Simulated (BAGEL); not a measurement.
# B3LYP/6-31G(d) (density fitting with qzvpp-jkfit, spherical functions) run of GaH2ClO2 (SMILES [OH][Ga]([OH])[Cl])

What is the energy change on altering one bond length of GaH2ClO2 at B3LYP/6-31G* (density fitting with qzvpp-jkfit, spherical functions)? 

The calculation is run with BAGEL 1.2.2.

### 1 The molecule

GaH2ClO2 has 6 atoms, charge 0, and is taken as a singlet. As SMILES, `[OH][Ga]([OH])[Cl]`. Geometry: relaxed at PBE0-D4/def2-TZVP. This is one conformer, not always the lowest.

Bond lengths: O1–Ga2 1.772 Å, Ga2–O3 1.766 Å, Ga2–Cl4 2.121 Å, O1–H5 0.960 Å, O3–H6 0.961 Å. Angles: O1–Ga2–O3 119.7°, O1–Ga2–Cl4 121.3°, O3–Ga2–Cl4 119.0°, Ga2–O1–H5 113.7°, Ga2–O3–H6 112.5°.

### 2 A single-point energy at B3LYP/6-31G(d) (density fitting with qzvpp-jkfit, spherical functions)

dft.json reads:

```json
{ "bagel": [

{
  "title": "molecule",
  "basis": "6-31gs.json",
  "df_basis": "qzvpp-jkfit",
  "angstrom": true,
  "geometry": [
    { "atom": "O", "xyz": [      -0.318900,       1.428400,      -0.310500 ] },
    { "atom": "Ga", "xyz": [      -0.083500,      -0.317000,      -0.112700 ] },
    { "atom": "O", "xyz": [       1.066000,      -0.913800,       1.087500 ] },
    { "atom": "Cl", "xyz": [      -1.158500,      -1.714500,      -1.292500 ] },
    { "atom": "H", "xyz": [      -0.962300,       1.656200,      -0.985700 ] },
    { "atom": "H", "xyz": [       1.499300,      -0.203200,       1.567700 ] }
  ]
},

{ "title": "ks", "xc_func": "b3lyp" },

{ "title": "print", "file": "orbitals.molden", "orbitals": true }

]}
```

The basis set 6-31G* is read from a file made from the Basis Set Exchange's data (not shown).

Started as:

```bash
$ BAGEL_NUM_THREADS=1 BAGEL dft.json > dft.out
```

Standard output:

```text
* using 1 threads per process

  ===============================================================
  ===============================================================

  *** Geometry ***

  { "atom" : "O", "xyz" : [     -0.602634,      2.699285,     -0.586760 ] },
  { "atom" : "Ga", "xyz" : [     -0.157792,     -0.599043,     -0.212972 ] },
  { "atom" : "O", "xyz" : [      2.014448,     -1.726832,      2.055077 ] },
  { "atom" : "Cl", "xyz" : [     -2.189248,     -3.239935,     -2.442471 ] },
  { "atom" : "H", "xyz" : [     -1.818483,      3.129764,     -1.862703 ] },
  { "atom" : "H", "xyz" : [      2.833266,     -0.383992,      2.962524 ] },

  Number of auxiliary basis functions:      584

  Since a DF basis is specified, we compute 2- and 3-index integrals:
    o Being stored without compression. Storage requirement is 0.031 GB

  Number of basis functions:       82
  Number of electrons      :       66

    * METHOD: MOLECULE                             0.31

  *** Kohn-Sham DFT ***

    * Removing 9974 points whose weight is below 1.00e-10
    * Grid points: 79462

  === Nuclear Repulsion ===
   363.8838082747

       - DIIS with orbital gradients will be used.

  === KS iteration (b3lyp / 6-31gs.json) ===
      0      -2450.98219356          0.12748945           0.39
      1      -2296.22857318          0.21493320           0.42
      2      -2434.75707674          0.09881842           0.35
      3      -2461.91931027          0.17764438           0.34
      4      -2465.45077772          0.16953370           0.36
      5      -2464.68976162          0.16784473           0.36
      6      -2465.17957002          0.17071261           0.34
      7      -2465.42286196          0.16750669           0.34
      8      -2450.11624218          0.15846174           0.36
      9      -2533.63443472          0.08333591           0.35
     10      -2536.46508932          0.01635386           0.35
     11      -2536.52498822          0.00903408           0.36
     12      -2536.55929517          0.00176045           0.35
     13      -2536.55949819          0.00132654           0.35
     14      -2536.56032391          0.00018798           0.35
     15      -2536.56033885          0.00005030           0.35
     16      -2536.56034050          0.00003476           0.35
     17      -2536.56034115          0.00001417           0.38
     18      -2536.56034126          0.00000107           0.36
     19      -2536.56034126          0.00000072           0.35
     20      -2536.56034126          0.00000065           0.35
     21      -2536.56034126          0.00000004           0.35
     22      -2536.56034126          0.00000001           0.36
     23      -2536.56034126          0.00000001           0.34
    * SCF iteration converged.

    * Permanent dipole moment:
           (    0.034861,    -0.722404,     0.015895) a.u.

    * METHOD: KS                                   8.91

    * METHOD: PRINT                                0.01

  ===============================================================
```

Run time: 9.6 s. Hardware: 1 thread of Intel Xeon 6975P-C (Granite Rapids), shared host; peak memory 0.38 GiB.

### 3 The distorted shape

input.json reads:

```json
{ "bagel": [

{
  "title": "molecule",
  "basis": "6-31gs.json",
  "df_basis": "qzvpp-jkfit",
  "angstrom": "true",
  "geometry": [
    { "atom": "O", "xyz": [   -0.389526,    1.952062,   -0.369845 ] },
    { "atom": "Ga", "xyz": [   -0.083500,   -0.317000,   -0.112700 ] },
    { "atom": "O", "xyz": [    1.066000,   -0.913800,    1.087500 ] },
    { "atom": "Cl", "xyz": [   -1.158500,   -1.714500,   -1.292500 ] },
    { "atom": "H", "xyz": [   -1.032926,    2.179862,   -1.045045 ] },
    { "atom": "H", "xyz": [    1.499300,   -0.203200,    1.567700 ] }
  ]
},
{ "title": "ks", "xc_func": "b3lyp" },
{ "title": "print", "file": "orbitals.molden", "orbitals": "true" }

]}
```

The basis set 6-31G* is read from a file made from the Basis Set Exchange's data (not shown).

Started as:

```bash
$ BAGEL_NUM_THREADS=1 BAGEL input.json > input.out
```

Standard output:

```text
* using 1 threads per process

  ===============================================================
  ===============================================================

  *** Geometry ***

  { "atom" : "O", "xyz" : [     -0.736097,      3.688863,     -0.698906 ] },
  { "atom" : "Ga", "xyz" : [     -0.157792,     -0.599043,     -0.212972 ] },
  { "atom" : "O", "xyz" : [      2.014448,     -1.726832,      2.055077 ] },
  { "atom" : "Cl", "xyz" : [     -2.189248,     -3.239935,     -2.442471 ] },
  { "atom" : "H", "xyz" : [     -1.951947,      4.119342,     -1.974849 ] },
  { "atom" : "H", "xyz" : [      2.833266,     -0.383992,      2.962524 ] },

  Number of auxiliary basis functions:      584

  Since a DF basis is specified, we compute 2- and 3-index integrals:
    o Being stored without compression. Storage requirement is 0.031 GB

  Number of basis functions:       82
  Number of electrons      :       66

    * METHOD: MOLECULE                             0.27

  *** Kohn-Sham DFT ***

    * Removing 9363 points whose weight is below 1.00e-10
    * Grid points: 80073

  === Nuclear Repulsion ===
   340.9319283456

       - DIIS with orbital gradients will be used.

  === KS iteration (b3lyp / 6-31gs.json) ===
      0      -2442.15847191          0.12201209           0.37
      1      -2222.63836843          0.18544456           0.39
      2      -2436.63207538          0.11212932           0.35
      3      -2486.57180410          0.28042427           0.35
      4      -2514.15076633          0.17376869           0.35
      5      -2471.57173779          0.14526084           0.36
      6      -2525.85303308          0.08282987           0.35
      7      -2472.83354521          0.14917007           0.34
      8      -2479.43399561          0.17420433           0.36
      9      -2529.77138113          0.08539095           0.35
     10      -2531.51951272          0.08876971           0.35
     11      -2536.16827983          0.02924496           0.46
     12      -2535.98405671          0.02861495           0.36
     13      -2535.90497372          0.04347602           0.35
     14      -2536.49737921          0.00376406           0.35
     15      -2536.50256269          0.00217330           0.35
     16      -2536.50469847          0.00042545           0.34
     17      -2536.50478611          0.00010646           0.36
     18      -2536.50479106          0.00005351           0.34
     19      -2536.50479136          0.00003767           0.34
     20      -2536.50479252          0.00000485           0.34
     21      -2536.50479253          0.00000102           0.35
     22      -2536.50479254          0.00000040           0.35
     23      -2536.50479254          0.00000027           0.35
     24      -2536.50479254          0.00000010           0.34
     25      -2536.50479254          0.00000006           0.35
     26      -2536.50479254          0.00000001           0.35
     27      -2536.50479254          0.00000001           0.36
    * SCF iteration converged.

    * Permanent dipole moment:
           (   -0.080895,    -0.108275,    -0.088643) a.u.

    * METHOD: KS                                  10.29

    * METHOD: PRINT                                0.01

  ===============================================================
```

Wall time 11 s (1 thread of Intel Xeon 6975P-C (Granite Rapids), shared host); peak memory 0.38 GiB.

### 4 Outcome

At B3LYP/6-31G* (density fitting with qzvpp-jkfit, spherical functions):

| quantity | value |
| --- | --- |
| first shape: total energy | -2536.56034 Eh |
| first shape: dipole moment | 1.84 D |
| first shape: HOMO energy | -8.68 eV |
| first shape: LUMO energy | -1.60 eV |
| first shape: HOMO–LUMO gap | 7.08 eV |
| distorted shape: total energy | -2536.50479 Eh |
| distorted shape: dipole moment | 0.41 D |
| distorted shape: HOMO energy | -7.37 eV |
| distorted shape: LUMO energy | -2.90 eV |
| distorted shape: HOMO–LUMO gap | 4.47 eV |
| energy change with the O1–Ga2 bond stretched from 1.772 to 2.304 Å | 1.512 eV |

In words: With the O1–Ga2 bond stretched from 1.772 to 2.304 Å the energy rises by 1.51 eV (35 kcal/mol). The first shape isn't relaxed at this level, so the change isn't measured from a minimum.
